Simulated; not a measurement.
# Sc2SiSe: from a guess to a relaxed structure

Where does this trial cell of Sc2SiSe go when cell and atoms are let free?

Computed with an electronic-structure code (DFT PBE, scalar-relativistic, plane waves, PAW, unless a step's input says otherwise).

1 further run of the same task is left out (it didn't finish).

### Step 1. The system as given

It takes space group P6/mmm (No. 191, hexagonal). Conventional cell: a = 4.001 Å, b = 4.001 Å, c = 6.411 Å, α = 90.00°, β = 90.00°, γ = 120.00°. Around Sc (site symmetry -6m2) lie 3 Se at 2.31 Å and 3 Sc at 2.31 Å. Si (site symmetry 6/mmm) has 2 Se at 3.21 Å in its first shell of neighbours. Se (site symmetry 6/mmm) is surrounded by 6 Sc at 2.31 Å.

As a file:

```xyz
4
Lattice="4.0015 0.0000 0.0000 -2.0007 3.4654 0.0000 0.0000 0.0000 6.4113" Properties=species:S:1:pos:R:3 pbc="T T T"
Sc    0.0000    2.3103    0.0000
Sc    2.0007    1.1551    0.0000
Si    0.0000    0.0000    3.2057
Se    0.0000    0.0000    0.0000
```

A structure generator made this guess: random cell by space group and Wyckoff sites (P6/mmm, No. 191). The dimensions are guesses.

### Step 2. The guess as it stands, on a coarse mesh

input.yaml

```yaml
crystal:
  lattice:
    - [4.00149315, 0.0, 0.0]
    - [-2.00074657, 3.46539472, 0.0]
    - [0.0, 0.0, 6.41132643]
  atoms:
    - { symbol: Sc, position: [0.33333333, 0.66666667, 0.0] }
    - { symbol: Sc, position: [0.66666667, 0.33333333, 0.0] }
    - { symbol: Si, position: [0.0, 0.0, 0.5] }
    - { symbol: Se, position: [0.0, 0.0, 0.0] }
basis:
  ecutwfc: 420
kpoints:
  mp_grid: { grid: [6, 6, 4] }
hamiltonian:
  xc: pbe
scf:
  occupations: { method: gaussian, width: 0.1 }
  lower_state_search: "off"
output:
  forces: true
  stress: true
  eigenvalues: true
```

Run with:

```sh
> dft run input.yaml --threads 1 --pin off --max-ram 2560MiB --backend cpu --events-out ev --progress --plain --runs-dir out
```

Output, shortened:

```text
[...]
SCF converged after 8 iterations
Free energy (F): -10368.934208 eV
[...]
E sigma→0 (E₀):  -10368.926870 eV
Entropy (-TS):   -0.014675 eV (-3.669 meV/atom)
Fermi energy:    8.996370 eV
[...]
--- Forces (eV/Å), atoms counted from 1 ---
  atom   1  Sc     0.00000000    -0.00000000    -0.00000000
  atom   2  Sc    -0.00000000     0.00000000     0.00000000
  atom   3  Si     0.00000000    -0.00000000     0.00000000
  atom   4  Se     0.00000000     0.00000000     0.00000000
[...]
--- Stress (GPa, compression-positive) ---
       54.140261       0.000000      -0.000000
        0.000000      54.140261      -0.000000
       -0.000000      -0.000000     -10.724254
  P = ⅓ Tr σ = 32.5188 GPa (325.188 kbar)
--- Band table (eV; the first three rows and the last of 21) ---
  k-point 0: bands = ["-40.4304", "-40.1420", "-40.1420", "-40.1236", "-40.1236", "-39.9976", "-39.0945", "-19.9489", "-19.9489", "-18.6021", "-17.8765", "-17.8765", "-17.7645", "-6.5741", "1.5821", "3.1247", "3.1247", "3.6252", "9.3345", "9.3345", "9.3881", "10.4615", "11.1234", [...]
[...]
```

Run time: 3.4 s. Hardware: 1 thread of Arm Neoverse V2, shared host; peak memory 0.36 GiB.

The probe gives pressure 32.5 GPa, largest force 0.00 eV/Å, gap on this mesh none (metal). A cheap, loose relaxation comes first.

### Step 3. A loose first relaxation

Edit input.yaml of step 2 so:

```diff
@@ -23 +23,6 @@
   eigenvalues: true
+relax:
+  adjacent_minimum: "off"
+  f_tol: 0.04
+  max_steps: 70
+  cell: { stress_tol: 0.4 }
```

Run with:

```sh
> dft run input.yaml --threads 1 --pin off --max-ram 2560MiB --backend cpu --events-out ev --progress --plain --runs-dir out
```

Output:

```text
Warning: RAYON_NUM_THREADS=1 ignored (pool sized by the plan → 1); use --threads N
Engine: dft, aarch64-unknown-linux-gnu
Pseudopotentials: kind: paw
Pseudopotential: Sc, paw, valence charge 11, recommended cutoff 420 eV (normal), Sc.paw
Pseudopotential: Si, paw, valence charge 4, recommended cutoff 420 eV (normal), Si.paw
Pseudopotential: Se, paw, valence charge 16, recommended cutoff 420 eV (normal), Se.paw
Functional definition: PBE
  parameter kappa = 0.804
  parameter beta = 0.06672455060314922
  exchange = pbe_x(kappa = kappa, mu = beta*pi^2/3)
  correlation = pbe_c(beta = beta)
Crystal: 4 atoms, lattice volume = 88.904 Å³
Basis set: ecut = 420 eV, 1761 PW (Γ), exchange–correlation on 54×54×90 points (8 copies of the dense FFT grid, shifted against one another)
Bands: 26, of which v1, the nominal top of the filled ones, is band 21 counted from 1 (20 counted from 0)
Symmetry: 24 space group operations
Space group: P6/mmm (ITA 191), of the structure as read, at distance tolerance 4.5e-5 Å
k-points: 21 of 144
Non-local potential: Sc, projectors of the file, l = 0: 3, l = 1: 2, l = 2: 3, l = 3: 1
Non-local potential: Si, projectors of the file, l = 0: 2, l = 1: 2, l = 2: 2
Non-local potential: Se, projectors of the file, l = 0: 2, l = 1: 2, l = 2: 3, l = 3: 1
PAW form: soft (Blöchl's): semilocal exchange-correlation on the pseudo side does not see the compensation charge
PAW one-centre angular grid: Sc, 590 points (default); XC on 64 Gauss nodes
PAW one-centre angular grid: Si, 110 points (default); XC on 64 Gauss nodes
PAW one-centre angular grid: Se, 590 points (default); XC on 64 Gauss nodes
Initial density: superposition of atomic densities (neutral atoms: chi_scale 0, normalization atom), corrected by the library's trained network
Initial wavefunctions: pseudopotential atomic-orbital guess
Functional: x = pbe(κ = 0.804, μ = 0.2195149727645171), c = pbe(β = 0.06672455060314922)
SCF iter   1: F=—  HF=-10369.015269 eV  |F-HF|=—  |Δ(HF+E_count)|=         —  Δρ=1.54e-2  dr2=1.10e0  ethr=1.77e-3  ⟨swp⟩=5.1  Hψ=2369  notcnv=0
preconditioner: auto → Kerker (q_TF=auto, 2.408 Å⁻¹)  [metal: Δε(μ)=0.059 eV  Ē_g=6.393 eV  σ=0.100 eV  W_gap=0.31  n_scr=22 (ndim 8)  ℏωp=15.8 eV  f_vac=0.000  D(μ)=6.04/eV (n_scr^D=66)]
SCF iter   2: F=—  HF=-10368.959614 eV  |F-HF|=—  |Δ(HF+E_count)|=   5.57e-2  Δρ=8.31e-3  dr2=3.31e-1  ethr=1.77e-3  ⟨swp⟩=1.0  Hψ=714  notcnv=0
SCF iter   3: F=—  HF=-10368.934874 eV  |F-HF|=—  |Δ(HF+E_count)|=   2.47e-2  Δρ=1.63e-3  dr2=1.32e-2  ethr=7.88e-4  ⟨swp⟩=2.0  Hψ=616  notcnv=0  defer=3
SCF iter   4: F=—  HF=-10368.934291 eV  |F-HF|=—  |Δ(HF+E_count)|=   5.83e-4  Δρ=3.18e-4  dr2=1.30e-4  ethr=3.15e-5  ⟨swp⟩=1.7  Hψ=604  notcnv=0  defer=5
SCF iter   5: F=—  HF=-10368.934354 eV  |F-HF|=—  |Δ(HF+E_count)|=   6.31e-5  Δρ=1.47e-4  dr2=3.80e-5  ethr=3.09e-7  ⟨swp⟩=2.0  Hψ=976  notcnv=0  defer=6
SCF iter   6: F=—  HF=-10368.934207 eV  |F-HF|=—  |Δ(HF+E_count)|=   1.47e-4  Δρ=6.57e-5  dr2=6.37e-6  ethr=9.06e-8  ⟨swp⟩=2.0  Hψ=979  notcnv=0  defer=11
SCF iter   7: F=—  HF=-10368.934208 eV  |F-HF|=—  |Δ(HF+E_count)|=   6.78e-7  Δρ=2.32e-5  dr2=5.33e-7  ethr=1.52e-8  ⟨swp⟩=2.1  Hψ=952  notcnv=0  defer=11
SCF iter   8: F=-10368.934208 eV  HF=-10368.934208 eV  |F-HF|=7.17e-9  |Δ(HF+E_count)|=   1.58e-7  Δρ=5.30e-6  dr2=2.70e-8  ethr=2.38e-10  ⟨swp⟩=7.5  Hψ=2085  notcnv=0
SCF 1 converged in 8 iterations: F = -10368.934208 eV  dr2 = 2.70e-8
relax step   1: F+E_penalty+E_count = -10368.93420806 eV  Δ(F+E_penalty+E_count) = +0.000e0 eV  max|allowed force component| = 7.806e-17 eV/Å  Δτ_max = 0.0000 Å  P = +32.519 GPa  Ω = 88.904 Å³  (8 SCF iters, dr2 threshold 1.00e-7 eV, accepted)
Crystal: 4 atoms, lattice volume = 96.035 Å³
Basis set: ecut = 420 eV, 1851 PW (Γ), exchange–correlation on 54×54×90 points (8 copies of the dense FFT grid, shifted against one another)
Initial density: handed on by an earlier stage of this run
Initial wavefunctions: those handed on with the density
SCF iter   1: F=—  HF=-10371.758459 eV  |F-HF|=—  |Δ(HF+E_count)|=         —  Δρ=2.95e-2  dr2=4.32e0  ethr=3.10e-3  ⟨swp⟩=7.7  Hψ=2604  notcnv=0
preconditioner: auto → Kerker (q_TF=auto, 2.377 Å⁻¹)  [metal: Δε(μ)=0.053 eV  Ē_g=6.255 eV  σ=0.100 eV  W_gap=0.29  n_scr=22 (ndim 8)  ℏωp=15.1 eV  f_vac=0.000  D(μ)=4.99/eV (n_scr^D=42)]
SCF iter   2: F=—  HF=-10371.480391 eV  |F-HF|=—  |Δ(HF+E_count)|=   2.78e-1  Δρ=1.62e-2  dr2=1.40e0  ethr=3.10e-3  ⟨swp⟩=2.1  Hψ=793  notcnv=0  defer=14
SCF iter   3: F=—  HF=-10371.358869 eV  |F-HF|=—  |Δ(HF+E_count)|=   1.22e-1  Δρ=2.67e-3  dr2=9.18e-3  ethr=3.10e-3  ⟨swp⟩=2.2  Hψ=697  notcnv=0  defer=13
SCF iter   4: F=—  HF=-10371.355556 eV  |F-HF|=—  |Δ(HF+E_count)|=   3.31e-3  Δρ=1.31e-3  dr2=1.43e-3  ethr=2.19e-5  ⟨swp⟩=2.0  Hψ=1124  notcnv=0  defer=7
SCF iter   5: F=—  HF=-10371.356350 eV  |F-HF|=—  |Δ(HF+E_count)|=   7.94e-4  Δρ=3.98e-4  dr2=4.36e-4  ethr=3.40e-6  ⟨swp⟩=2.0  Hψ=955  notcnv=0  defer=7
SCF iter   6: F=—  HF=-10371.356330 eV  |F-HF|=—  |Δ(HF+E_count)|=   1.94e-5  Δρ=1.31e-4  dr2=2.98e-5  ethr=1.04e-6  ⟨swp⟩=2.1  Hψ=937  notcnv=0  defer=7
SCF iter   7: F=—  HF=-10371.356236 eV  |F-HF|=—  |Δ(HF+E_count)|=   9.41e-5  Δρ=4.23e-5  dr2=3.99e-6  ethr=7.08e-8  ⟨swp⟩=2.0  Hψ=676  notcnv=0  defer=7
SCF iter   8: F=-10371.356236 eV  HF=-10371.356237 eV  |F-HF|=9.51e-8  |Δ(HF+E_count)|=   1.99e-7  Δρ=1.23e-5  dr2=3.68e-7  ethr=9.52e-10  ⟨swp⟩=6.0  Hψ=2789  notcnv=0
SCF 2 converged in 8 iterations: F = -10371.356236 eV  dr2 = 3.68e-7
relax step   2: F+E_penalty+E_count = -10371.35623643 eV  Δ(F+E_penalty+E_count) = -2.422e0 eV  max|allowed force component| = 1.388e-17 eV/Å  Δτ_max = 0.0000 Å  P = +17.731 GPa  Ω = 96.035 Å³  energy of the carried Pulay correction = -1.253e-3 eV  (8 SCF iters, dr2 threshold 4.00e-7 eV, accepted)
Crystal: 4 atoms, lattice volume = 101.279 Å³
Basis set: ecut = 420 eV, 1983 PW (Γ), exchange–correlation on 54×54×90 points (8 copies of the dense FFT grid, shifted against one another)
SCF iter   1: F=—  HF=-10373.124318 eV  |F-HF|=—  |Δ(HF+E_count)|=         —  Δρ=1.97e-2  dr2=1.87e0  ethr=3.10e-3  ⟨swp⟩=7.0  Hψ=2850  notcnv=0
preconditioner: auto → Kerker (q_TF=auto, 2.356 Å⁻¹)  [metal: Δε(μ)=0.013 eV  Ē_g=4.668 eV  σ=0.100 eV  W_gap=0.07  n_scr=22 (ndim 8)  ℏωp=13.8 eV  f_vac=0.000  D(μ)=6.57/eV (n_scr^D=60)]
SCF iter   2: F=—  HF=-10372.998370 eV  |F-HF|=—  |Δ(HF+E_count)|=   1.26e-1  Δρ=1.01e-2  dr2=5.22e-1  ethr=3.10e-3  ⟨swp⟩=2.0  Hψ=778  notcnv=0  defer=3
SCF iter   3: F=—  HF=-10372.945551 eV  |F-HF|=—  |Δ(HF+E_count)|=   5.28e-2  Δρ=1.85e-3  dr2=5.55e-3  ethr=1.24e-3  ⟨swp⟩=2.4  Hψ=1022  notcnv=0  defer=11
SCF iter   4: F=—  HF=-10372.940969 eV  |F-HF|=—  |Δ(HF+E_count)|=   4.58e-3  Δρ=1.16e-3  dr2=1.74e-3  ethr=1.32e-5  ⟨swp⟩=2.1  Hψ=1070  notcnv=0  defer=8
SCF iter   5: F=—  HF=-10372.941175 eV  |F-HF|=—  |Δ(HF+E_count)|=   2.06e-4  Δρ=3.27e-4  dr2=1.66e-4  ethr=4.15e-6  ⟨swp⟩=2.0  Hψ=937  notcnv=0  defer=8
SCF iter   6: F=—  HF=-10372.941096 eV  |F-HF|=—  |Δ(HF+E_count)|=   7.94e-5  Δρ=1.67e-4  dr2=3.71e-5  ethr=3.95e-7  ⟨swp⟩=2.1  Hψ=783  notcnv=0  defer=8
SCF iter   7: F=—  HF=-10372.941096 eV  |F-HF|=—  |Δ(HF+E_count)|=   6.28e-7  Δρ=3.77e-5  dr2=3.78e-6  ethr=8.84e-8  ⟨swp⟩=2.0  Hψ=938  notcnv=0  defer=8
SCF iter   8: F=-10372.941097 eV  HF=-10372.941097 eV  |F-HF|=8.28e-8  |Δ(HF+E_count)|=   3.22e-7  Δρ=1.75e-5  dr2=3.00e-7  ethr=9.52e-10  ⟨swp⟩=6.8  Hψ=3162  notcnv=0
SCF 3 converged in 8 iterations: F = -10372.941097 eV  dr2 = 3.00e-7
relax step   3: F+E_penalty+E_count = -10372.94109665 eV  Δ(F+E_penalty+E_count) = -1.585e0 eV  max|allowed force component| = 4.163e-17 eV/Å  Δτ_max = 0.0000 Å  P = +8.614 GPa  Ω = 101.279 Å³  energy of the carried Pulay correction = -2.144e-3 eV  (8 SCF iters, dr2 threshold 4.00e-7 eV, accepted)
[... from here on, the SCF cycles and remarks between the steps are left out ...]
relax step   4: F+E_penalty+E_count = -10373.87230621 eV  Δ(F+E_penalty+E_count) = -9.312e-1 eV  max|allowed force component| = 5.782e-18 eV/Å  Δτ_max = 0.0000 Å  P = +3.843 GPa  Ω = 102.472 Å³  energy of the carried Pulay correction = -2.385e-3 eV  (8 SCF iters, dr2 threshold 4.00e-7 eV, accepted)
relax step   5: F+E_penalty+E_count = -10374.34052324 eV  Δ(F+E_penalty+E_count) = -4.682e-1 eV  max|allowed force component| = 1.850e-17 eV/Å  Δτ_max = 0.0000 Å  P = +2.254 GPa  Ω = 101.165 Å³  energy of the carried Pulay correction = -2.234e-3 eV  (7 SCF iters, dr2 threshold 4.00e-7 eV, accepted)
relax step   6: F+E_penalty+E_count = -10374.47729568 eV  Δ(F+E_penalty+E_count) = -1.368e-1 eV  max|allowed force component| = 2.544e-17 eV/Å  Δτ_max = 0.0000 Å  P = -2.238 GPa  Ω = 109.140 Å³  energy of the carried Pulay correction = -3.459e-3 eV  (8 SCF iters, dr2 threshold 4.00e-7 eV, accepted)
relax step   7: F+E_penalty+E_count = -10374.54453244 eV  Δ(F+E_penalty+E_count) = -6.724e-2 eV  max|allowed force component| = 3.180e-17 eV/Å  Δτ_max = 0.0000 Å  P = +0.522 GPa  Ω = 101.406 Å³  energy of the carried Pulay correction = -2.338e-3 eV  (8 SCF iters, dr2 threshold 4.00e-7 eV, accepted)
relax step   8: F+E_penalty+E_count = -10374.55111222 eV  Δ(F+E_penalty+E_count) = -6.580e-3 eV  max|allowed force component| = 1.619e-17 eV/Å  Δτ_max = 0.0000 Å  P = -0.110 GPa  Ω = 103.073 Å³  energy of the carried Pulay correction = -2.584e-3 eV  (7 SCF iters, dr2 threshold 4.00e-7 eV, accepted)
relax step   9: F+E_penalty+E_count = -10374.58858595 eV  Δ(F+E_penalty+E_count) = -3.747e-2 eV  max|allowed force component| = 1.850e-17 eV/Å  Δτ_max = 0.0000 Å  P = +0.489 GPa  Ω = 103.073 Å³  stress off target by 8.72e-1 GPa  SCF on the basis re-selected at this cell (its energy is not comparable with the rows above)  (7 SCF iters)
relax step  10: F+E_penalty+E_count = -10374.59199071 eV  Δ(F+E_penalty+E_count) = -3.405e-3 eV  max|allowed force component| = 3.701e-17 eV/Å  Δτ_max = 0.0000 Å  P = +0.102 GPa  Ω = 103.820 Å³  energy of the carried Pulay correction = -7.075e-5 eV  (6 SCF iters, dr2 threshold 4.00e-7 eV, accepted)
iter 1 solved again at ethr=3.04e-8 eV; its pass at ethr=3.10e-3 eV (dr2=1.28e-5 eV) is discarded
SCF iter   1: F=—  HF=-10374.591702 eV  |F-HF|=—  |Δ(HF+E_count)|=         —  Δρ=1.84e-4  dr2=9.51e-7  ethr=3.04e-8  ⟨swp⟩=3.8  Hψ=3691  notcnv=0
preconditioner: auto → Kerker (q_TF=auto, 2.346 Å⁻¹)  [metal: Δε(μ)=0.068 eV  Ē_g=4.302 eV  σ=0.100 eV  W_gap=0.34  n_scr=20 (ndim 8)  ℏωp=13.6 eV  f_vac=0.000  D(μ)=4.67/eV (n_scr^D=28)]
SCF iter   2: F=—  HF=-10374.591960 eV  |F-HF|=—  |Δ(HF+E_count)|=   2.59e-4  Δρ=9.33e-5  dr2=3.29e-7  ethr=2.26e-9  ⟨swp⟩=2.0  Hψ=614  notcnv=0
SCF iter   3: F=—  HF=-10374.592068 eV  |F-HF|=—  |Δ(HF+E_count)|=   1.07e-4  Δρ=5.11e-6  dr2=5.77e-8  ethr=7.83e-10  ⟨swp⟩=2.0  Hψ=577  notcnv=0
SCF iter   4: F=—  HF=-10374.592068 eV  |F-HF|=—  |Δ(HF+E_count)|=   1.11e-7  Δρ=2.86e-6  dr2=1.54e-8  ethr=1.37e-10  ⟨swp⟩=2.2  Hψ=705  notcnv=0
SCF iter   5: F=-10374.592068 eV  HF=-10374.592068 eV  |F-HF|=8.51e-10  |Δ(HF+E_count)|=   2.86e-8  Δρ=7.92e-7  dr2=1.74e-9  ethr=6.10e-12  ⟨swp⟩=2.9  Hψ=2166  notcnv=0
SCF 11 converged in 5 iterations: F = -10374.592068 eV  dr2 = 1.74e-9
relax step  11: F+E_penalty+E_count = -10374.59206775 eV  Δ(F+E_penalty+E_count) = -7.704e-5 eV  max|allowed force component| = 3.469e-17 eV/Å  Δτ_max = 0.0000 Å  P = +0.101 GPa  Ω = 103.820 Å³  stress off target by 1.30e-1 GPa  SCF on the basis re-selected at this cell (its energy is not comparable with the rows above)  (5 SCF iters)
basis re-selected at this cell: Δ(F+E_penalty+E_count) = -7.704e-5 eV, ΔP = -0.001 GPa vs the last step (what re-selecting the basis moved, of the pressure what is left beyond the Pulay correction that the steps carried, after the strain that the cell walked since its last selection, with what the two solves' SCF thresholds leave and, on support functions, any second-order correction that the steps lacked; it is no measure of the basis error at this ecutwfc). This SCF's stress stands 1.30e-1 GPa from its target on what of the cell is left free (relax.cell.stress_tol is 4.00e-1 GPa) and its largest allowed force component is 3.47e-17 eV/Å (relax.f_tol is 4.00e-2 eV/Å): within both
SCF converged after 5 iterations
Free energy (F): -10374.592068 eV
Harris-Foulkes:  -10374.592068 eV  (|F-HF|=8.51e-10)
Internal energy: -10374.568712 eV  (E = F + TS)
E sigma→0 (E₀):  -10374.580390 eV
Entropy (-TS):   -0.023356 eV (-5.839 meV/atom)
Fermi energy:    7.795289 eV
--- Per-component energies (eV) ---
  E_band       = -781.482872
  E_kinetic    = 682.595618
  E_local      = -5526.952082  (includes V_loc(G=0)·N_el)
  E_nonlocal   = -396.317813
  E_hartree    = 2440.999114
  E_xc         = -367.296319
  E_vxc        = -402.254344  (∫ρ·V_xc dr)
  E_paw        = -4337.617981  (= ΣΔE_a)
  E_vpaw       = -20.554386  (= ΣTr[D̂ρ^β])
  E_aug_tail   = -0.000519  (compensation charges beyond the density's cutoff)
  E_ewald      = -2869.978730
  E_smearing   = -0.023356  (= −TS)
  E_closure    = 0.000000  (closes the sum)
  Σ components = -10374.592068   (vs F -10374.592068, Δ=0.00e0)
--- Forces (eV/Å), atoms counted from 1 ---
  atom   1  Sc     0.00000000    -0.00000000    -0.00000000
  atom   2  Sc    -0.00000000     0.00000000     0.00000000
  atom   3  Si     0.00000000     0.00000000     0.00000000
  atom   4  Se     0.00000000     0.00000000     0.00000000
  max |Σ_I F_I| component: 4.63e-18 eV/Å
--- Stress (GPa, compression-positive) ---
        0.129814       0.000000       0.000000
       -0.000000       0.129814       0.000000
        0.000000       0.000000       0.043094
  P = ⅓ Tr σ = 0.1009 GPa (1.009 kbar)
--- Band table (eV; the first three rows and the last of 21) ---
  k-point 0: bands = ["-42.0864", "-41.8983", "-41.2724", "-41.2565", "-41.2565", "-41.2428", "-41.2428", "-20.9512", "-20.9512", "-20.8426", "-20.6866", "-20.3888", "-20.3888", "-7.1097", "1.5213", "1.8627", "2.5740", "2.5740", "7.1568", "8.2698", "8.2698", "8.4892", "8.4892", "8.7108", "9.1969", "9.1969"]
  k-point 1: bands = ["-42.0864", "-41.8983", "-41.2723", "-41.2565", "-41.2565", "-41.2428", "-41.2428", "-20.9511", "-20.9511", "-20.8432", "-20.6869", "-20.3888", "-20.3888", "-7.0498", "-0.0805", "2.6366", "2.6366", "4.2538", "7.3960", "8.1240", "8.1240", "8.1535", "8.1535", "8.5501", "8.5501", "8.8535"]
  k-point 2: bands = ["-42.0864", "-41.8983", "-41.2723", "-41.2565", "-41.2565", "-41.2428", "-41.2428", "-20.9511", "-20.9511", "-20.8437", "-20.6872", "-20.3888", "-20.3888", "-6.9865", "-0.7284", "2.7035", "2.7035", "6.9774", "7.4666", "7.6403", "7.6403", "7.6850", "8.0167", "8.0167", "8.5792", "8.5792"]
  k-point 20: bands = ["-41.9933", "-41.9933", "-41.2736", "-41.2565", "-41.2565", "-41.2418", "-41.2418", "-21.0562", "-20.7652", "-20.7652", "-20.6746", "-20.6746", "-20.2931", "-6.7511", "-0.5145", "2.6261", "2.6261", "5.8684", "5.8684", "7.0835", "7.5029", "7.5612", "7.5612", "8.5929", "9.1645", "9.3975"]
--- Relaxed structure (9 steps of the walk, 9 accepted, 2 SCFs on fresh bases) ---
  F+E_penalty+E_count = -10374.59206775 eV   max|allowed force component| = 3.469e-17 eV/Å   (the final SCF, on the basis selected at the relaxed cell)
  cell:  # Å, volume = 103.8202 Å³
    - [4.824352844324561, -3.4803775309699304e-9, -6.906876054167185e-34]
    - [-2.4121764191481847, 4.17801212174497, 3.95189886638004e-34]
    - [-1.0144225932716847e-33, -9.222023575197135e-35, 5.150783078360964]
  atoms:
    - { symbol: Sc, position: [0.3333333333333333, 0.6666666666666666, 7.737956275313815e-35] }
    - { symbol: Sc, position: [0.6666666666666666, 0.33333333333333326, 1.069496885251648e-34] }
    - { symbol: Si, position: [3.925695199581827e-34, 1.2616779376977747e-34, 0.49999999999999994] }
    - { symbol: Se, position: [-3.9679733425123465e-34, -1.4577861799067101e-34, -1.8524109460774788e-34] }
```

Wall time 44 s (1 thread of Arm Neoverse V2, shared host); peak memory 0.39 GiB.

The steps of the relaxation:

```
step  energy from step 1 (eV/cell)  largest force component (eV/Å)  pressure (GPa)  volume (Å³)
   1                        0.0000                          0.0000           32.52        88.90
   2                       -2.4220                          0.0000           17.73        96.03
   3                       -4.0069                          0.0000            8.61       101.28
   4                       -4.9381                          0.0000            3.84       102.47
   5                       -5.4063                          0.0000            2.25       101.16
   6                       -5.5431                          0.0000           -2.24       109.14
   7                       -5.6103                          0.0000            0.52       101.41
   8                       -5.6169                          0.0000           -0.11       103.07
   9                       -5.6544                          0.0000            0.49       103.07
  10                       -5.6578                          0.0000            0.10       103.82
  11                       -5.6579                          0.0000            0.10       103.82
```

Step 1 is the start. Steps 9, 11 each repeat the geometry before them on a plane-wave basis chosen anew, so the energy can jump there without any move.

|  | before | after | change |
| --- | --- | --- | --- |
| a (Å) | 4.001 | 4.824 | +20.6 % |
| b (Å) | 4.001 | 4.824 | +20.6 % |
| c (Å) | 6.411 | 5.151 | -19.7 % |
| volume (Å³/atom) | 22.23 | 25.96 | +16.8 % |
| shortest distance (Å) | 2.310 | 2.575 | +11.5 % |
| space group (0.01 Å) | P6/mmm | P6/mmm | same |

Forces and stress were held to the start's 24 operations: a distortion of lower symmetry was not tested.

(Continued in part 2 of 2.)
